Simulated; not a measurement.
# ReB2: one candidate of a structure search, part 2 of 2

Where does this trial cell of ReB2 go when cell and atoms are let free?

DFT PBE, scalar-relativistic, plane waves, PAW. Earlier steps stand in the parts before.

## (5) Final relaxation

The end of the coarse run is made exact in the group found at a tolerance of 0.06 Å and reduced to its primitive cell.

Input file input.yaml:

```yaml
crystal:
  lattice:
    - [0.0, 2.5352722586, 2.5352722586]
    - [2.5352722586, 0.0, 2.5352722586]
    - [2.5352722586, 2.5352722586, 0.0]
  atoms:
    - { symbol: Re, position: [0.5, 0.5, 0.5] }
    - { symbol: B, position: [0.25, 0.25, 0.25] }
    - { symbol: B, position: [0.75, 0.75, 0.75] }
basis:
  ecutwfc: 420
kpoints:
  mp_grid: { grid: [16, 16, 16] }
hamiltonian:
  xc: pbe
scf:
  occupations: { method: gaussian, width: 0.1 }
output:
  forces: true
  stress: true
  eigenvalues: true
  write_density: true
  write_potential: true
  elf: true
  volumetric_format: npy
relax:
  adjacent_minimum: "off"
  f_tol: 0.01
  max_steps: 80
  cell: { stress_tol: 0.05 }
```

On the command line:

```
$ dft run input.yaml --threads 1 --pin off --max-ram 2048MiB --backend cpu --events-out ev --progress --plain --runs-dir out
```

What it wrote:

```text
Warning: RAYON_NUM_THREADS=1 ignored (pool sized by the plan → 1); use --threads N
Engine: dft, x86_64-unknown-linux-gnu
Pseudopotentials: kind: paw
Pseudopotential: Re, paw, valence charge 15, recommended cutoff 420 eV (normal), Re.paw
Pseudopotential: B, paw, valence charge 3, recommended cutoff 420 eV (normal), B.paw
Functional definition: PBE
  parameter kappa = 0.804
  parameter beta = 0.06672455060314922
  exchange = pbe_x(kappa = kappa, mu = beta*pi^2/3)
  correlation = pbe_c(beta = beta)
Crystal: 3 atoms, lattice volume = 32.591 Å³
Basis set: ecut = 420 eV, 609 PW (Γ), exchange–correlation on 48×48×48 points (8 copies of the dense FFT grid, shifted against one another)
Bands: 15, of which v1, the nominal top of the filled ones, is band 11 counted from 1 (10 counted from 0)
Symmetry: 48 space group operations
Space group: Fm-3m (ITA 225), of the structure as read, at distance tolerance 3.2e-5 Å
k-points: 145 of 4096
Non-local potential: Re, projectors of the file, l = 0: 3, l = 1: 2, l = 2: 2, l = 3: 1
Non-local potential: B, projectors of the file, l = 0: 2, l = 1: 2, l = 2: 1
PAW form: soft (Blöchl's): semilocal exchange-correlation on the pseudo side does not see the compensation charge
PAW one-centre angular grid: Re, 590 points (default); XC on 64 Gauss nodes
PAW one-centre angular grid: B, 110 points (default); XC on 64 Gauss nodes
Initial density: superposition of atomic densities (neutral atoms: chi_scale 0, normalization atom), corrected by the library's trained network
Initial wavefunctions: pseudopotential atomic-orbital guess
Functional: x = pbe(κ = 0.804, μ = 0.2195149727645171), c = pbe(β = 0.06672455060314922)
SCF iter   1: F=—  HF=-11177.255392 eV  |F-HF|=—  |Δ(HF+E_count)|=         —  Δρ=1.28e-2  dr2=8.16e-2  ethr=1.77e-3  ⟨swp⟩=5.6  Hψ=11505  notcnv=0
preconditioner: auto → Kerker (q_TF=auto, 2.536 Å⁻¹)  [metal: Δε(μ)=0.008 eV  Ē_g=8.268 eV  σ=0.100 eV  W_gap=0.05  n_scr=14 (ndim 8)  ℏωp=23.5 eV  f_vac=0.003  D(μ)=1.80/eV (n_scr^D=14)]
SCF iter   2: F=—  HF=-11177.239070 eV  |F-HF|=—  |Δ(HF+E_count)|=   1.63e-2  Δρ=2.18e-3  dr2=9.65e-4  ethr=3.88e-4  ⟨swp⟩=1.8  Hψ=3641  notcnv=0  defer=43
SCF iter   3: F=—  HF=-11177.239347 eV  |F-HF|=—  |Δ(HF+E_count)|=   2.77e-4  Δρ=1.02e-3  dr2=8.84e-5  ethr=4.59e-6  ⟨swp⟩=2.0  Hψ=2953  notcnv=0  defer=43
SCF iter   4: F=—  HF=-11177.239625 eV  |F-HF|=—  |Δ(HF+E_count)|=   2.78e-4  Δρ=1.12e-4  dr2=2.20e-6  ethr=4.21e-7  ⟨swp⟩=2.1  Hψ=3138  notcnv=0  defer=43
SCF iter   5: F=—  HF=-11177.239637 eV  |F-HF|=—  |Δ(HF+E_count)|=   1.24e-5  Δρ=2.69e-5  dr2=2.25e-7  ethr=1.05e-8  ⟨swp⟩=2.1  Hψ=3177  notcnv=0  defer=43
SCF iter   6: F=-11177.239638 eV  HF=-11177.239638 eV  |F-HF|=1.70e-8  |Δ(HF+E_count)|=   6.72e-7  Δρ=7.86e-6  dr2=2.96e-8  ethr=4.76e-10  ⟨swp⟩=10.8  Hψ=14820  notcnv=0
SCF 1 converged in 6 iterations: F = -11177.239638 eV  dr2 = 2.96e-8
relax step   1: F+E_penalty+E_count = -11177.23963791 eV  Δ(F+E_penalty+E_count) = +0.000e0 eV  max|allowed force component| = 3.084e-17 eV/Å  Δτ_max = 0.0000 Å  P = +0.659 GPa  Ω = 32.591 Å³  (6 SCF iters, dr2 threshold 1.00e-7 eV, accepted)
Crystal: 3 atoms, lattice volume = 32.689 Å³
Initial density: handed on by an earlier stage of this run
Initial wavefunctions: those handed on with the density
iter 1 solved again at ethr=2.06e-7 eV; its pass at ethr=3.10e-3 eV (dr2=4.32e-5 eV) is discarded
SCF iter   1: F=—  HF=-11177.239706 eV  |F-HF|=—  |Δ(HF+E_count)|=         —  Δρ=3.11e-4  dr2=4.09e-5  ethr=2.06e-7  ⟨swp⟩=2.0  Hψ=13064  notcnv=0
preconditioner: auto → Kerker (q_TF=auto, 2.534 Å⁻¹)  [metal: Δε(μ)=0.017 eV  Ē_g=8.234 eV  σ=0.100 eV  W_gap=0.09  n_scr=14 (ndim 8)  ℏωp=23.4 eV  f_vac=0.000  D(μ)=1.73/eV (n_scr^D=14)]
SCF iter   2: F=—  HF=-11177.239707 eV  |F-HF|=—  |Δ(HF+E_count)|=   1.02e-6  Δρ=1.40e-4  dr2=8.98e-6  ethr=1.95e-7  ⟨swp⟩=2.1  Hψ=2636  notcnv=0
SCF iter   3: F=—  HF=-11177.239705 eV  |F-HF|=—  |Δ(HF+E_count)|=   1.63e-6  Δρ=7.08e-5  dr2=2.63e-6  ethr=4.28e-8  ⟨swp⟩=1.0  Hψ=2175  notcnv=0
SCF iter   4: F=-11177.239705 eV  HF=-11177.239705 eV  |F-HF|=1.15e-7  |Δ(HF+E_count)|=   2.03e-7  Δρ=1.90e-5  dr2=1.42e-7  ethr=1.43e-9  ⟨swp⟩=6.8  Hψ=13240  notcnv=0
SCF 2 converged in 4 iterations: F = -11177.239705 eV  dr2 = 1.42e-7
relax step   2: F+E_penalty+E_count = -11177.23970524 eV  Δ(F+E_penalty+E_count) = -6.734e-5 eV  max|allowed force component| = 2.991e-16 eV/Å  Δτ_max = 0.0000 Å  P = -0.063 GPa  Ω = 32.689 Å³  energy of the carried Pulay correction = -1.138e-4 eV  (4 SCF iters, dr2 threshold 3.00e-7 eV, accepted)
Crystal: 3 atoms, lattice volume = 32.681 Å³
iter 1 solved again at ethr=1.43e-9 eV; its pass at ethr=3.10e-3 eV (dr2=2.99e-7 eV) is discarded
SCF iter   1: F=—  HF=-11177.239707 eV  |F-HF|=—  |Δ(HF+E_count)|=         —  Δρ=3.06e-5  dr2=2.95e-7  ethr=1.43e-9  ⟨swp⟩=2.0  Hψ=13066  notcnv=0
preconditioner: auto → Kerker (q_TF=auto, 2.534 Å⁻¹)  [metal: Δε(μ)=0.017 eV  Ē_g=8.235 eV  σ=0.100 eV  W_gap=0.10  n_scr=14 (ndim 8)  ℏωp=23.4 eV  f_vac=0.000  D(μ)=1.73/eV (n_scr^D=14)]
SCF iter   2: F=—  HF=-11177.239717 eV  |F-HF|=—  |Δ(HF+E_count)|=   9.35e-6  Δρ=1.48e-5  dr2=4.53e-8  ethr=1.40e-9  ⟨swp⟩=2.2  Hψ=2676  notcnv=0
SCF iter   3: F=-11177.239717 eV  HF=-11177.239717 eV  |F-HF|=1.06e-8  |Δ(HF+E_count)|=   2.94e-8  Δρ=5.87e-6  dr2=8.62e-9  ethr=4.66e-11  ⟨swp⟩=7.2  Hψ=10758  notcnv=0
SCF 3 converged in 3 iterations: F = -11177.239717 eV  dr2 = 8.62e-9
relax step   3: F+E_penalty+E_count = -11177.23971679 eV  Δ(F+E_penalty+E_count) = -1.155e-5 eV  max|allowed force component| = 9.869e-17 eV/Å  Δτ_max = 0.0000 Å  P = -0.000 GPa  Ω = 32.681 Å³  energy of the carried Pulay correction = -1.039e-4 eV  (3 SCF iters, dr2 threshold 9.79e-9 eV, accepted)
Initial wavefunctions: pseudopotential atomic-orbital guess (no wavefunctions were taken with the density)
iter 1 solved again at ethr=2.39e-8 eV; its pass at ethr=3.10e-3 eV (dr2=5.03e-6 eV) is discarded
SCF iter   1: F=—  HF=-11177.239824 eV  |F-HF|=—  |Δ(HF+E_count)|=         —  Δρ=1.20e-5  dr2=1.43e-8  ethr=2.39e-8  ⟨swp⟩=3.6  Hψ=17866  notcnv=0
SCF iter   2: F=—  HF=-11177.239835 eV  |F-HF|=—  |Δ(HF+E_count)|=   1.03e-5  Δρ=6.72e-6  dr2=4.88e-9  ethr=6.80e-11  ⟨swp⟩=2.1  Hψ=3316  notcnv=0
SCF iter   3: F=—  HF=-11177.239835 eV  |F-HF|=—  |Δ(HF+E_count)|=   7.91e-9  Δρ=1.27e-6  dr2=7.12e-10  ethr=2.33e-11  ⟨swp⟩=2.3  Hψ=3252  notcnv=0
SCF iter   4: F=—  HF=-11177.239835 eV  |F-HF|=—  |Δ(HF+E_count)|=  8.19e-10  Δρ=5.87e-7  dr2=1.29e-10  ethr=3.39e-12  ⟨swp⟩=2.1  Hψ=2922  notcnv=0
SCF iter   5: F=-11177.239835 eV  HF=-11177.239835 eV  |F-HF|=5.46e-12  |Δ(HF+E_count)|=  1.55e-10  Δρ=9.43e-8  dr2=3.75e-12  ethr=1.00e-12  ⟨swp⟩=6.0  Hψ=9152  notcnv=0
SCF 4 converged in 5 iterations: F = -11177.239835 eV  dr2 = 3.75e-12
relax step   4: F+E_penalty+E_count = -11177.23983465 eV  Δ(F+E_penalty+E_count) = -1.179e-4 eV  max|allowed force component| = 1.110e-16 eV/Å  Δτ_max = 0.0000 Å  P = +0.001 GPa  Ω = 32.681 Å³  stress off target by 1.39e-3 GPa  SCF on the basis re-selected at this cell (its energy is not comparable with the rows above)  (5 SCF iters)
basis re-selected at this cell: Δ(F+E_penalty+E_count) = -1.179e-4 eV, ΔP = +0.002 GPa vs the last step (what re-selecting the basis moved, of the pressure what is left beyond the Pulay correction that the steps carried, after the strain that the cell walked since its last selection, with what the two solves' SCF thresholds leave and, on support functions, any second-order correction that the steps lacked; it is no measure of the basis error at this ecutwfc). This SCF's stress stands 1.39e-3 GPa from its target on what of the cell is left free (relax.cell.stress_tol is 5.00e-2 GPa) and its largest allowed force component is 1.11e-16 eV/Å (relax.f_tol is 1.00e-2 eV/Å): within both
SCF converged after 5 iterations
Free energy (F): -11177.239835 eV
Harris-Foulkes:  -11177.239835 eV  (|F-HF|=5.46e-12)
Internal energy: -11177.231186 eV  (E = F + TS)
E sigma→0 (E₀):  -11177.235510 eV
Entropy (-TS):   -0.008648 eV (-2.883 meV/atom)
Fermi energy:    14.747183 eV
--- Per-component energies (eV) ---
  E_band       = -157.951686
  E_kinetic    = 633.279531
  E_local      = -1239.628531  (includes V_loc(G=0)·N_el)
  E_nonlocal   = 74.424342
  E_hartree    = 450.400792
  E_xc         = -465.920842
  E_vxc        = -377.412101  (∫ρ·V_xc dr)
  E_paw        = -8816.644044  (= ΣΔE_a)
  E_vpaw       = -149.416467  (= ΣTr[D̂ρ^β])
  E_aug_tail   = -0.000084  (compensation charges beyond the density's cutoff)
  E_ewald      = -1813.142351
  E_smearing   = -0.008648  (= −TS)
  E_closure    = 0.000000  (closes the sum)
  Σ components = -11177.239835   (vs F -11177.239835, Δ=0.00e0)
--- Forces (eV/Å), atoms counted from 1 ---
  atom   1  Re     0.00000000    -0.00000000    -0.00000000
  atom   2  B     -0.00000000    -0.00000000    -0.00000000
  atom   3  B      0.00000000     0.00000000    -0.00000000
  max |Σ_I F_I| component: 5.55e-17 eV/Å
--- Stress (GPa, compression-positive) ---
        0.001388       0.000000       0.000000
        0.000000       0.001388       0.000000
        0.000000       0.000000       0.001388
  P = ⅓ Tr σ = 0.0014 GPa (0.014 kbar)
--- Band table (eV; the first three rows and the last of 145) ---
  k-point 0: bands = ["-64.7889", "-26.7712", "-26.7712", "-26.7712", "2.4573", "9.2132", "9.2132", "9.2132", "13.9468", "13.9468", "15.0078", "19.2187", "19.2187", "19.2187", "24.5747"]
  k-point 1: bands = ["-64.7888", "-26.7750", "-26.7719", "-26.7719", "2.5311", "9.1191", "9.2580", "9.2580", "13.8745", "13.8745", "15.1689", "19.1376", "19.2885", "19.2885", "23.1680"]
  k-point 2: bands = ["-64.7885", "-26.7857", "-26.7737", "-26.7737", "2.7489", "8.8731", "9.3853", "9.3853", "13.6993", "13.6993", "15.5984", "18.8472", "19.3981", "19.3981", "21.6781"]
  k-point 144: bands = ["-64.7852", "-26.8377", "-26.8377", "-26.8118", "7.5342", "7.5342", "9.0214", "9.2470", "13.2021", "13.2021", "13.4871", "15.1507", "17.3918", "20.9658", "22.6668"]
--- Relaxed structure (3 steps of the walk, 3 accepted, 1 SCFs on fresh bases) ---
  F+E_penalty+E_count = -11177.23983465 eV   max|allowed force component| = 1.110e-16 eV/Å   (the final SCF, on the basis selected at the relaxed cell)
  cell:  # Å, volume = 32.6805 Å³
    - [-9.872283313735202e-35, 2.5375797231047343, 2.5375797231047343]
    - [2.5375797231047343, -1.0509204817847151e-34, 2.5375797231047343]
    - [2.5375797231047343, 2.5375797231047343, 1.7196880611022615e-34]
  atoms:
    - { symbol: Re, position: [0.5, 0.5, 0.5] }
    - { symbol: B, position: [0.25, 0.25, 0.25] }
    - { symbol: B, position: [0.75, 0.75, 0.75] }
```

It took 16 s on 1 thread of Intel Xeon Platinum 8259CL at 2.50GHz (Skylake/Cascade Lake), shared host; peak memory 0.44 GiB.

The steps of the relaxation:

| step | E - E(step 1) (eV/cell) | largest force component (eV/Å) | pressure (GPa) | volume (Å³) |
| --- | --- | --- | --- | --- |
| 1 | 0.0000 | 0.0000 | 0.66 | 32.59 |
| 2 | -0.0001 | 0.0000 | -0.06 | 32.69 |
| 3 | -0.0001 | 0.0000 | 0.00 | 32.68 |
| 4 | -0.0002 | 0.0000 | 0.00 | 32.68 |

Step 1 is the start. Step 4 repeats the geometry before it on a plane-wave basis chosen anew for that cell, so its energy need not be comparable with the rows above.

Lengths and angles in the start's conventional setting:

|  | before | after | change |
| --- | --- | --- | --- |
| a (Å) | 5.071 | 5.075 | +0.1 % |
| b (Å) | 5.071 | 5.075 | +0.1 % |
| c (Å) | 5.071 | 5.075 | +0.1 % |
| volume (Å³/atom) | 10.86 | 10.89 | +0.3 % |
| shortest distance (Å) | 2.196 | 2.198 | +0.1 % |
| space group (0.01 Å) | Fm-3m | Fm-3m | same |

Forces and stress were held to the start's 48 operations: a distortion of lower symmetry was not tested.

Axes a, b and c in the maps are those of this run's conventional cell (a, b, c = 5.075, 5.075, 5.075 Å).

Density in a lattice plane of the grid's cell (edges 5.08 and 5.08 Å, at 0.250 of the third edge), which holds B.

Ten even steps from '0' (0.28 e/Å³) to '9' (0.64 e/Å³):
```
000112221100000112221100
001245654210001245654210
012589998521012589998521
114798689741114798689741
124895259842124895259842
114798689741114798689741
012589998521012589998521
001245654210001245654210
000112221100000112221100
000001110000000001110000
000112221100000112221100
001245654210001245654210
012589998521012589998521
114798689741114798689741
124895259842124895259842
114798689741114798689741
012589998521012589998521
001245654210001245654210
000112221100000112221100
000001110000000001110000
```
Columns run along the first of these edges and rows up along the second, over one cell in 24 and 20 even steps from the bottom left corner. Atoms in the plane (fractional): B at (0.25, 0.25), B at (0.75, 0.75), B at (0.25, 0.75), B at (0.75, 0.25).

ELF in the same plane.

Ten even steps from ' ' (0.00) to '@' (0.64):
```
----==**##%%%%%%##**==------==**##%%%%%%##**==--
====**%%@@@@@@@@@@%%**======**%%@@@@@@@@@@%%**==
++**%%@@@@##**##@@@@%%**++**%%@@@@##**##@@@@%%**
##%%@@@@**::..::**@@@@%%##%%@@@@**::..::**@@@@%%
##%%@@@@==      ==@@@@%%##%%@@@@==      ==@@@@%%
##%%@@@@**::..::**@@@@%%##%%@@@@**::..::**@@@@%%
++**%%@@@@##**##@@@@%%**++**%%@@@@##**##@@@@%%**
====**%%@@@@@@@@@@%%**======**%%@@@@@@@@@@%%**==
----==**##%%%%%%##**==------==**##%%%%%%##**==--
::----==**######**==----::----==**######**==----
----==**##%%%%%%##**==------==**##%%%%%%##**==--
====**%%@@@@@@@@@@%%**======**%%@@@@@@@@@@%%**==
++**%%@@@@##**##@@@@%%**++**%%@@@@##**##@@@@%%**
##%%@@@@**::..::**@@@@%%##%%@@@@**::..::**@@@@%%
##%%@@@@==      ==@@@@%%##%%@@@@==      ==@@@@%%
##%%@@@@**::..::**@@@@%%##%%@@@@**::..::**@@@@%%
++**%%@@@@##**##@@@@%%**++**%%@@@@##**##@@@@%%**
====**%%@@@@@@@@@@%%**======**%%@@@@@@@@@@%%**==
----==**##%%%%%%##**==------==**##%%%%%%##**==--
::----==**######**==----::----==**######**==----
```
Columns run along the first of these edges and rows up along the second, over one cell in 24 and 20 even steps from the bottom left corner. Atoms in the plane (fractional): B at (0.25, 0.25), B at (0.75, 0.75), B at (0.25, 0.75), B at (0.75, 0.25).

Both are smooth fields of the valence electrons: close to the nuclei they are not physical.

The highest ELF values outside the cores: 0.73 on the B–Re line, 0.7 Å from B.

## (6) Results

The summary covers parts 1 to 2. Changes of volume or cell count from the first structure of part 1.

```
                              quantity                                                                      value
symmetry at the end (tolerance 0.05 Å)                                                space group Fm-3m (No. 225)
                     conventional cell  a = 5.075 Å, b = 5.075 Å, c = 5.075 Å, α = 90.00°, β = 90.00°, γ = 90.00°
                                volume                                                              10.89 Å³/atom
              energy over the elements                                                              +0.89 eV/atom
                       gap on the mesh                                                               none (metal)
```

**Reading.** The space group Fm-3m (No. 225) is kept, and the volume per atom grows by 5.1 % from the first guess. The formation energy is positive, so the separate elements lie lower. No finished test with a distortion of lower symmetry is shown, so the end may be a saddle point. Spin-orbit coupling is left out for Re. Other magnetic orders were not searched.
